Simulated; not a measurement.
# TaHg: one candidate structure, part 3 of 3

Aim: relax TaHg from this start, CoSn type (P6/mmm, No. 191), and see where it ends.

DFT PBE, scalar-relativistic, plane waves, PAW. Earlier steps stand in the parts before.

### Step 4. Full relaxation

The input, input.yaml:

```yaml
crystal:
  lattice:
    - [5.6673854442, 0.0, 0.0]
    - [-2.8336927221, 4.9080997677, 0.0]
    - [0.0, 0.0, 5.010255367]
  atoms:
    - { symbol: Ta, position: [0.5, 0.0, 0.0] }
    - { symbol: Ta, position: [0.5, 0.5, 0.0] }
    - { symbol: Ta, position: [0.0, 0.5, 0.0] }
    - { symbol: Hg, position: [0.0, 0.0, 0.0] }
    - { symbol: Hg, position: [0.3333333333, 0.6666666667, 0.5] }
    - { symbol: Hg, position: [0.6666666667, 0.3333333333, 0.5] }
basis:
  ecutwfc: 420
kpoints:
  mp_grid: { grid: [12, 12, 8] }
hamiltonian:
  xc: pbe
scf:
  occupations: { method: gaussian, width: 0.1 }
output:
  forces: true
  stress: true
  eigenvalues: true
relax:
  adjacent_minimum: "off"
  f_tol: 0.01
  max_steps: 80
  cell: { stress_tol: 0.05 }
```

On the command line:

```bash
$ dft run input.yaml --threads 1 --pin off --max-ram 2560MiB --backend cpu --events-out ev --progress --plain --runs-dir out
```

The program printed:

```text
Warning: RAYON_NUM_THREADS=1 ignored (pool sized by the plan → 1); use --threads N
Engine: dft, aarch64-unknown-linux-gnu
Pseudopotentials: kind: paw
Pseudopotential: Ta, paw, valence charge 13, recommended cutoff 420 eV (normal), Ta.paw
Pseudopotential: Hg, paw, valence charge 20, recommended cutoff 420 eV (normal), Hg.paw
Functional definition: PBE
  parameter kappa = 0.804
  parameter beta = 0.06672455060314922
  exchange = pbe_x(kappa = kappa, mu = beta*pi^2/3)
  correlation = pbe_c(beta = beta)
Crystal: 6 atoms, lattice volume = 139.366 Å³
Basis set: ecut = 420 eV, 2753 PW (Γ), exchange–correlation on 80×80×72 points (8 copies of the dense FFT grid, shifted against one another)
Bands: 60, of which v1, the nominal top of the filled ones, is band 50 counted from 1 (49 counted from 0)
Symmetry: 24 space group operations
Space group: P6/mmm (ITA 191), of the structure as read, at distance tolerance 5.2e-5 Å
k-points: 95 of 1152
Non-local potential: Ta, projectors of the file, l = 0: 3, l = 1: 2, l = 2: 2, l = 3: 1
Non-local potential: Hg, projectors of the file, l = 0: 3, l = 1: 2, l = 2: 2, l = 3: 1
PAW form: soft (Blöchl's): semilocal exchange-correlation on the pseudo side does not see the compensation charge
PAW one-centre angular grid: Ta, 590 points (default); XC on 64 Gauss nodes
PAW one-centre angular grid: Hg, 590 points (default); XC on 64 Gauss nodes
Initial density: superposition of atomic densities (neutral atoms: chi_scale 0, normalization atom), corrected by the library's trained network
Initial wavefunctions: pseudopotential atomic-orbital guess
Functional: x = pbe(κ = 0.804, μ = 0.2195149727645171), c = pbe(β = 0.06672455060314922)
SCF iter   1: F=—  HF=-71234.004324 eV  |F-HF|=—  |Δ(HF+E_count)|=         —  Δρ=6.10e-3  dr2=9.19e-2  ethr=1.77e-3  ⟨swp⟩=6.1  Hψ=18400  notcnv=0  defer=21
preconditioner: auto → LDOS  [metal: Δε(μ)=0.010 eV  Ē_g=7.730 eV  σ=0.100 eV  W_gap=0.05  n_scr=46 (ndim 8)  ℏωp=22.5 eV  f_vac=0.067  D(μ)=5.16/eV (n_scr^D=46)  β→1.0]
SCF iter   2: F=—  HF=-71233.984452 eV  |F-HF|=—  |Δ(HF+E_count)|=   1.99e-2  Δρ=2.43e-3  dr2=5.78e-3  ethr=9.29e-5  ⟨swp⟩=2.0  Hψ=9135  notcnv=0  defer=117
SCF iter   3: F=—  HF=-71233.984997 eV  |F-HF|=—  |Δ(HF+E_count)|=   5.45e-4  Δρ=8.53e-4  dr2=1.21e-3  ethr=5.84e-6  ⟨swp⟩=2.0  Hψ=9526  notcnv=0  defer=117
SCF iter   4: F=—  HF=-71233.984742 eV  |F-HF|=—  |Δ(HF+E_count)|=   2.55e-4  Δρ=3.59e-4  dr2=2.64e-4  ethr=1.22e-6  ⟨swp⟩=2.0  Hψ=9255  notcnv=0  defer=117
SCF iter   5: F=—  HF=-71233.984671 eV  |F-HF|=—  |Δ(HF+E_count)|=   7.13e-5  Δρ=6.77e-5  dr2=1.24e-5  ethr=2.67e-7  ⟨swp⟩=2.0  Hψ=7393  notcnv=0  defer=117
SCF iter   6: F=—  HF=-71233.984668 eV  |F-HF|=—  |Δ(HF+E_count)|=   2.57e-6  Δρ=1.41e-5  dr2=4.77e-7  ethr=1.26e-8  ⟨swp⟩=2.0  Hψ=7007  notcnv=0  defer=117
SCF iter   7: F=-71233.984668 eV  HF=-71233.984668 eV  |F-HF|=2.47e-10  |Δ(HF+E_count)|=   1.28e-8  Δρ=2.98e-6  dr2=1.30e-8  ethr=1.01e-10  ⟨swp⟩=10.6  Hψ=24128  notcnv=0
SCF 1 converged in 7 iterations: F = -71233.984668 eV  dr2 = 1.30e-8
relax step   1: F+E_penalty+E_count = -71233.98466820 eV  Δ(F+E_penalty+E_count) = +0.000e0 eV  max|allowed force component| = 6.361e-18 eV/Å  Δτ_max = 0.0000 Å  P = +0.109 GPa  Ω = 139.366 Å³  (7 SCF iters, dr2 threshold 1.00e-7 eV, accepted)
Crystal: 6 atoms, lattice volume = 139.753 Å³
Initial density: handed on by an earlier stage of this run
Initial wavefunctions: those handed on with the density
iter 1 solved again at ethr=6.01e-7 eV; its pass at ethr=3.10e-3 eV (dr2=5.95e-4 eV) is discarded
SCF iter   1: F=—  HF=-71233.984790 eV  |F-HF|=—  |Δ(HF+E_count)|=         —  Δρ=4.44e-4  dr2=6.15e-4  ethr=6.01e-7  ⟨swp⟩=3.0  Hψ=24880  notcnv=0
preconditioner: auto → LDOS  [metal: Δε(μ)=0.001 eV  Ē_g=7.695 eV  σ=0.100 eV  W_gap=0.01  n_scr=46 (ndim 8)  ℏωp=22.4 eV  f_vac=0.066  D(μ)=5.66/eV (n_scr^D=46)  β→1.0]
SCF iter   2: F=—  HF=-71233.984671 eV  |F-HF|=—  |Δ(HF+E_count)|=   1.19e-4  Δρ=2.99e-4  dr2=1.02e-4  ethr=6.01e-7  ⟨swp⟩=2.0  Hψ=8460  notcnv=0
SCF iter   3: F=—  HF=-71233.984646 eV  |F-HF|=—  |Δ(HF+E_count)|=   2.47e-5  Δρ=9.79e-5  dr2=1.60e-5  ethr=1.03e-7  ⟨swp⟩=2.0  Hψ=9590  notcnv=0
SCF iter   4: F=—  HF=-71233.984643 eV  |F-HF|=—  |Δ(HF+E_count)|=   3.89e-6  Δρ=2.20e-5  dr2=1.37e-6  ethr=1.61e-8  ⟨swp⟩=2.0  Hψ=7424  notcnv=0
SCF iter   5: F=-71233.984642 eV  HF=-71233.984642 eV  |F-HF|=2.24e-8  |Δ(HF+E_count)|=   2.61e-7  Δρ=4.54e-6  dr2=3.82e-8  ethr=2.17e-10  ⟨swp⟩=6.3  Hψ=21768  notcnv=0
SCF 2 converged in 5 iterations: F = -71233.984642 eV  dr2 = 3.82e-8
relax step   2: F+E_penalty+E_count = -71233.98464226 eV  Δ(F+E_penalty+E_count) = +2.594e-5 eV  max|allowed force component| = 1.330e-17 eV/Å  Δτ_max = 0.0000 Å  P = -0.130 GPa  Ω = 139.753 Å³  energy of the carried Pulay correction = -1.213e-4 eV  (5 SCF iters, dr2 threshold 2.15e-7 eV, accepted)
Crystal: 6 atoms, lattice volume = 139.527 Å³
iter 1 solved again at ethr=1.99e-7 eV; its pass at ethr=3.10e-3 eV (dr2=1.97e-4 eV) is discarded
SCF iter   1: F=—  HF=-71233.984892 eV  |F-HF|=—  |Δ(HF+E_count)|=         —  Δρ=2.35e-4  dr2=2.15e-4  ethr=1.99e-7  ⟨swp⟩=2.7  Hψ=21918  notcnv=0
preconditioner: auto → LDOS  [metal: Δε(μ)=0.002 eV  Ē_g=7.688 eV  σ=0.100 eV  W_gap=0.01  n_scr=46 (ndim 8)  ℏωp=22.4 eV  f_vac=0.066  D(μ)=5.65/eV (n_scr^D=46)  β→1.0]
SCF iter   2: F=—  HF=-71233.984853 eV  |F-HF|=—  |Δ(HF+E_count)|=   3.89e-5  Δρ=1.48e-4  dr2=2.45e-5  ethr=1.99e-7  ⟨swp⟩=2.0  Hψ=8129  notcnv=0
SCF iter   3: F=—  HF=-71233.984846 eV  |F-HF|=—  |Δ(HF+E_count)|=   7.36e-6  Δρ=6.36e-5  dr2=6.51e-6  ethr=2.48e-8  ⟨swp⟩=2.0  Hψ=9903  notcnv=0
SCF iter   4: F=—  HF=-71233.984844 eV  |F-HF|=—  |Δ(HF+E_count)|=   1.53e-6  Δρ=1.87e-5  dr2=9.06e-7  ethr=6.58e-9  ⟨swp⟩=2.0  Hψ=7181  notcnv=0
SCF iter   5: F=-71233.984844 eV  HF=-71233.984844 eV  |F-HF|=3.00e-8  |Δ(HF+E_count)|=   1.98e-7  Δρ=4.10e-6  dr2=3.73e-8  ethr=1.33e-10  ⟨swp⟩=3.5  Hψ=21304  notcnv=0
SCF 3 converged in 5 iterations: F = -71233.984844 eV  dr2 = 3.73e-8
relax step   3: F+E_penalty+E_count = -71233.98484379 eV  Δ(F+E_penalty+E_count) = -2.015e-4 eV  max|allowed force component| = 1.889e-17 eV/Å  Δτ_max = 0.0000 Å  P = +0.023 GPa  Ω = 139.527 Å³  energy of the carried Pulay correction = -5.165e-5 eV  (5 SCF iters, dr2 threshold 1.31e-7 eV, accepted)
Initial wavefunctions: pseudopotential atomic-orbital guess (no wavefunctions were taken with the density)
iter 1 solved again at ethr=3.32e-8 eV; its pass at ethr=3.10e-3 eV (dr2=3.29e-5 eV) is discarded
SCF iter   1: F=—  HF=-71233.984812 eV  |F-HF|=—  |Δ(HF+E_count)|=         —  Δρ=5.58e-5  dr2=1.42e-7  ethr=3.32e-8  ⟨swp⟩=4.2  Hψ=36247  notcnv=0
preconditioner: auto → LDOS  [metal: Δε(μ)=0.003 eV  Ē_g=7.693 eV  σ=0.100 eV  W_gap=0.01  n_scr=46 (ndim 8)  ℏωp=22.4 eV  f_vac=0.066  D(μ)=5.64/eV (n_scr^D=46)  β→1.0]
SCF iter   2: F=—  HF=-71233.984895 eV  |F-HF|=—  |Δ(HF+E_count)|=   8.25e-5  Δρ=3.97e-6  dr2=1.89e-8  ethr=1.43e-10  ⟨swp⟩=2.3  Hψ=10127  notcnv=0
SCF iter   3: F=—  HF=-71233.984895 eV  |F-HF|=—  |Δ(HF+E_count)|=   7.84e-9  Δρ=2.62e-6  dr2=8.32e-9  ethr=1.91e-11  ⟨swp⟩=2.0  Hψ=10395  notcnv=0
SCF iter   4: F=—  HF=-71233.984895 eV  |F-HF|=—  |Δ(HF+E_count)|=  1.60e-10  Δρ=1.12e-6  dr2=1.51e-9  ethr=8.40e-12  ⟨swp⟩=2.0  Hψ=7187  notcnv=0
SCF iter   5: F=—  HF=-71233.984895 eV  |F-HF|=—  |Δ(HF+E_count)|=   2.39e-9  Δρ=3.02e-7  dr2=1.03e-10  ethr=1.53e-12  ⟨swp⟩=2.0  Hψ=7386  notcnv=0
SCF iter   6: F=-71233.984895 eV  HF=-71233.984895 eV  |F-HF|=0.00e0  |Δ(HF+E_count)|=  2.33e-10  Δρ=3.57e-8  dr2=1.65e-12  ethr=1.00e-12  ⟨swp⟩=5.4  Hψ=19869  notcnv=0
SCF 4 converged in 6 iterations: F = -71233.984895 eV  dr2 = 1.65e-12
relax step   4: F+E_penalty+E_count = -71233.98489492 eV  Δ(F+E_penalty+E_count) = -5.113e-5 eV  max|allowed force component| = 1.889e-17 eV/Å  Δτ_max = 0.0000 Å  P = +0.024 GPa  Ω = 139.527 Å³  stress off target by 3.45e-2 GPa  SCF on the basis re-selected at this cell (its energy is not comparable with the rows above)  (6 SCF iters)
basis re-selected at this cell: Δ(F+E_penalty+E_count) = -5.113e-5 eV, ΔP = +0.000 GPa vs the last step (what re-selecting the basis moved, of the pressure what is left beyond the Pulay correction that the steps carried, after the strain that the cell walked since its last selection, with what the two solves' SCF thresholds leave and, on support functions, any second-order correction that the steps lacked; it is no measure of the basis error at this ecutwfc). This SCF's stress stands 3.45e-2 GPa from its target on what of the cell is left free (relax.cell.stress_tol is 5.00e-2 GPa) and its largest allowed force component is 1.89e-17 eV/Å (relax.f_tol is 1.00e-2 eV/Å): within both
SCF converged after 6 iterations
Free energy (F): -71233.984895 eV
Harris-Foulkes:  -71233.984895 eV  (|F-HF|=0.00e0)
Internal energy: -71233.956682 eV  (E = F + TS)
E sigma→0 (E₀):  -71233.970788 eV
Entropy (-TS):   -0.028213 eV (-4.702 meV/atom)
Fermi energy:    14.423040 eV
--- Per-component energies (eV) ---
  E_band       = -1694.159389
  E_kinetic    = 2905.510137
  E_local      = -10780.212770  (includes V_loc(G=0)·N_el)
  E_nonlocal   = 252.714770
  E_hartree    = 4490.733748
  E_xc         = -1316.998986
  E_vxc        = -1399.706708  (∫ρ·V_xc dr)
  E_paw        = -55017.011620  (= ΣΔE_a)
  E_vpaw       = -1653.935660  (= ΣTr[D̂ρ^β])
  E_aug_tail   = 0.003233  (compensation charges beyond the density's cutoff)
  E_ewald      = -11768.695194
  E_smearing   = -0.028213  (= −TS)
  E_closure    = -0.000000  (closes the sum)
  Σ components = -71233.984895   (vs F -71233.984895, Δ=0.00e0)
--- Forces (eV/Å), atoms counted from 1 ---
  atom   1  Ta     0.00000000     0.00000000    -0.00000000
  atom   2  Ta    -0.00000000     0.00000000    -0.00000000
  atom   3  Ta     0.00000000    -0.00000000     0.00000000
  atom   4  Hg    -0.00000000     0.00000000     0.00000000
  atom   5  Hg     0.00000000    -0.00000000     0.00000000
  atom   6  Hg    -0.00000000     0.00000000    -0.00000000
  max |Σ_I F_I| component: 4.63e-18 eV/Å
--- Stress (GPa, compression-positive) ---
        0.034529       0.000000      -0.000000
        0.000000       0.034529       0.000000
       -0.000000       0.000000       0.002864
  P = ⅓ Tr σ = 0.0240 GPa (0.240 kbar)
--- Band table (eV; the first three rows and the last of 95) ---
  k-point 0: bands = ["-100.7826", "-100.5797", "-100.5793", "-53.3975", "-53.3133", "-53.3133", "-49.2691", "-49.2691", "-49.0530", "-49.0396", "-49.0379", "-48.9727", "-48.9727", "-48.9625", "-48.9625", "-20.4157", "-20.1349", "-20.1349", "-20.0622", "-19.9201", "-19.9201", "-19.5942", "-19.3012", "-19.3012", "5.7289", "6.5627", "6.5627", "6.9600", "7.1837", "7.1837", "7.2852", "7.3384", "7.3384", "7.4591", "7.4591", "7.5285", "7.7189", "7.7189", "7.7925", "7.7925", "9.4865", "11.4740", "11.5871", "12.5174", "12.5174", "12.7237", "14.1380", "14.1987", "14.1987", "14.7487", "14.7487", "15.2856", "15.2856", "17.4655", "18.1233", "18.1233", "18.2729", "18.2729", "19.5331", "19.9247"]
  k-point 1: bands = ["-100.7826", "-100.5797", "-100.5793", "-53.3976", "-53.3133", "-53.3133", "-49.2691", "-49.2691", "-49.0530", "-49.0396", "-49.0379", "-48.9728", "-48.9728", "-48.9625", "-48.9625", "-20.4152", "-20.1349", "-20.1349", "-20.0631", "-19.9200", "-19.9200", "-19.5942", "-19.3012", "-19.3012", "5.8229", "6.5513", "6.5513", "6.9909", "7.1952", "7.1952", "7.2924", "7.2924", "7.3171", "7.4422", "7.4866", "7.4866", "7.6867", "7.6867", "7.8274", "7.8274", "9.4603", "11.2601", "11.4348", "12.6198", "12.6198", "13.1596", "13.9531", "14.2817", "14.2817", "14.5677", "14.5677", "15.4493", "15.4493", "17.4522", "18.1262", "18.1262", "18.2261", "18.2261", "18.9057", "20.3687"]
  k-point 2: bands = ["-100.7826", "-100.5797", "-100.5793", "-53.3976", "-53.3132", "-53.3132", "-49.2691", "-49.2691", "-49.0530", "-49.0394", "-49.0379", "-48.9728", "-48.9728", "-48.9626", "-48.9626", "-20.4141", "-20.1350", "-20.1350", "-20.0653", "-19.9197", "-19.9197", "-19.5941", "-19.3013", "-19.3013", "6.0567", "6.5208", "6.5208", "7.0892", "7.2184", "7.2184", "7.2206", "7.2206", "7.2494", "7.4303", "7.5202", "7.5202", "7.6559", "7.6559", "7.8704", "7.8704", "9.3425", "10.7094", "11.2514", "12.8370", "12.8370", "13.6440", "14.0989", "14.2771", "14.2771", "14.5971", "14.5971", "15.6993", "15.6993", "17.4204", "18.1069", "18.1269", "18.1269", "18.1300", "18.1300", "19.0567"]
  k-point 94: bands = ["-100.7826", "-100.5795", "-100.5795", "-53.3560", "-53.3560", "-53.3132", "-49.2685", "-49.2685", "-49.0530", "-49.0385", "-49.0385", "-48.9736", "-48.9677", "-48.9677", "-48.9618", "-20.0362", "-20.0269", "-20.0269", "-19.9946", "-19.9946", "-19.9195", "-19.7208", "-19.7208", "-19.4230", "6.8993", "6.9571", "6.9571", "7.1978", "7.1978", "7.1978", "7.2581", "7.2581", "7.3636", "7.4061", "7.4061", "7.5950", "7.5950", "7.6974", "8.2274", "9.7834", "9.8319", "9.8319", "10.9029", "10.9029", "12.1197", "13.0654", "13.0654", "13.5027", "14.5400", "14.5400", "14.6700", "14.6700", "16.5772", "16.6991", "16.8094", "16.8094", "17.0120", "17.0618", "17.0618", "18.5395"]
--- Relaxed structure (3 steps of the walk, 3 accepted, 1 SCFs on fresh bases) ---
  F+E_penalty+E_count = -71233.98489492 eV   max|allowed force component| = 1.889e-17 eV/Å   (the final SCF, on the basis selected at the relaxed cell)
  cell:  # Å, volume = 139.5272 Å³
    - [5.665295521628558, 0.0, 0.0]
    - [-2.832647760814279, 4.906289841676544, 0.0]
    - [0.0, 0.0, 5.019762865693904]
  atoms:
    - { symbol: Ta, position: [0.49999999999999994, -3.3960164303080367e-35, 0.0] }
    - { symbol: Ta, position: [0.49999999999999994, 0.49999999999999994, 0.0] }
    - { symbol: Ta, position: [0.0, 0.49999999999999994, 0.0] }
    - { symbol: Hg, position: [-3.042717512966083e-35, -4.0500135763653514e-35, 0.0] }
    - { symbol: Hg, position: [0.33333333333333326, 0.6666666666666666, 0.5] }
    - { symbol: Hg, position: [0.6666666666666666, 0.3333333333333333, 0.5] }
```

Wall time 2.9 min (1 thread of Arm Neoverse V2, shared host); peak memory 0.76 GiB.

The steps of the relaxation:

```csv
step,energy from step 1 (eV/cell),largest force component (eV/Å),pressure (GPa),volume (Å³)
1,0.0000,0.0000,0.11,139.37
2,0.0000,0.0000,-0.13,139.75
3,-0.0002,0.0000,0.02,139.53
4,-0.0002,0.0000,0.02,139.53
```

Step 1 is the start. Step 4 repeats the geometry before it on a plane-wave basis chosen anew for that cell, so its energy need not be comparable with the rows above.

|  | before | after | change |
| --- | --- | --- | --- |
| a (Å) | 5.667 | 5.665 | 0.0 % |
| b (Å) | 5.667 | 5.665 | 0.0 % |
| c (Å) | 5.010 | 5.020 | +0.2 % |
| volume (Å³/atom) | 23.23 | 23.25 | +0.1 % |
| shortest distance (Å) | 2.834 | 2.833 | 0.0 % |
| space group (0.01 Å) | P6/mmm | P6/mmm | same |

The run keeps the 24 symmetry operations of the start, so it could not have lowered the symmetry.

### Step 5. A run with other settings

The input, input.yaml:

```yaml
crystal:
  lattice:
    - [5.6652955216, 0.0, 0.0]
    - [-2.8326477608, 4.9062898417, 0.0]
    - [0.0, 0.0, 5.0197628657]
  atoms:
    - { symbol: Ta, position: [0.5, 0.0, 0.0] }
    - { symbol: Ta, position: [0.5, 0.5, 0.0] }
    - { symbol: Ta, position: [0.0, 0.5, 0.0] }
    - { symbol: Hg, position: [0.0, 0.0, 0.0] }
    - { symbol: Hg, position: [0.3333333333, 0.6666666667, 0.5] }
    - { symbol: Hg, position: [0.6666666667, 0.3333333333, 0.5] }
basis:
  ecutwfc: 420
kpoints:
  mp_grid: { grid: [12, 12, 8] }
hamiltonian:
  xc: pbe
scf:
  occupations: { method: methfessel_paxton, width: 2.0 }
  max_iter: 80
output:
  forces: true
  eigenvalues: true
  stress: true
```

On the command line:

```bash
$ dft run input.yaml --threads 1 --pin off --max-ram 2560MiB --backend cpu --events-out ev --progress --plain --runs-dir out
```

The program printed, cut to the lines that bear on the results:

```text
Warning: RAYON_NUM_THREADS=1 ignored (pool sized by the plan → 1); use --threads N
band count auto-derived: 78 (N_el = 99.0; filled up to band 50; 60 by the electrons, moments and atoms)
[...]
[... 4 set-up lines as earlier in the session ...]
[...]
Crystal: 6 atoms, lattice volume = 139.527 Å³
[...]
  atom   3  Ta    -0.00000000    -0.00000000     0.00000000
  atom   4  Hg     0.00000000     0.00000000     0.00000000
  atom   5  Hg     0.00000000    -0.00000000    -0.00000000
  atom   6  Hg    -0.00000000     0.00000000     0.00000000
[...]
--- Stress (GPa, compression-positive) ---
        2.761505      -0.000000       0.000000
        0.000000       2.761505       0.000000
        0.000000       0.000000      -0.835750
  P = ⅓ Tr σ = 1.5624 GPa (15.624 kbar)
--- Band table (eV; the first three rows and the last of 95) ---
[...]
```

Wall time 49 s (1 thread of Arm Neoverse V2, shared host); peak memory 0.87 GiB.

### Step 6. Can this result be trusted?

The run converged and reported no error. That alone doesn't make the input a sound one.

Look at the input: scf.occupations.method is methfessel_paxton; scf.occupations.width is 2.0. The width is far wider than usual, so occupations near the Fermi level are blurred and the entropy term grows.

The way back: set scf.occupations.method to gaussian and scf.occupations.width to 0.1.

| run | ending | energy change | pressure (GPa) | gap (eV) | force (eV/Å) | cycles | time |
| --- | --- | --- | --- | --- | --- | --- | --- |
| step 4 | converged | 0 | 0.0 | 0.00 | 0.00 | - | 2.9 min |
| altered | converged | -12.4 meV/atom (σ→0) | 1.6 | 0.00 | 0.00 | 6 | 49 s |

Changing the smearing moves the energy by -12.4 meV/atom (σ→0 values), and the pressure goes from 0.0 to 1.6 GPa.

### Step 7. Results

This closing draws on all 3 parts. Changes of volume or cell count from the first structure of part 1.

Formation energies count from the elements, computed with the same settings in runs not shown here.

```
                          quantity                                                                       value
                              cell  a = 5.665 Å, b = 5.665 Å, c = 5.020 Å, α = 90.00°, β = 90.00°, γ = 120.00°
                       space group                                                            P6/mmm (No. 191)
                            volume                                                               23.25 Å³/atom
                   gap on the mesh                                                                none (metal)
formation energy from the elements                                                              +0.518 eV/atom
```

In words: The space group stayed P6/mmm, and from the first guess the volume went from 19.92 to 23.25 Å³/atom. The formation energy of +0.52 eV/atom is positive, so the elements lie lower than this structure; another structure of the compound can lie lower. Spin-orbit coupling is left out for Hg, Ta.
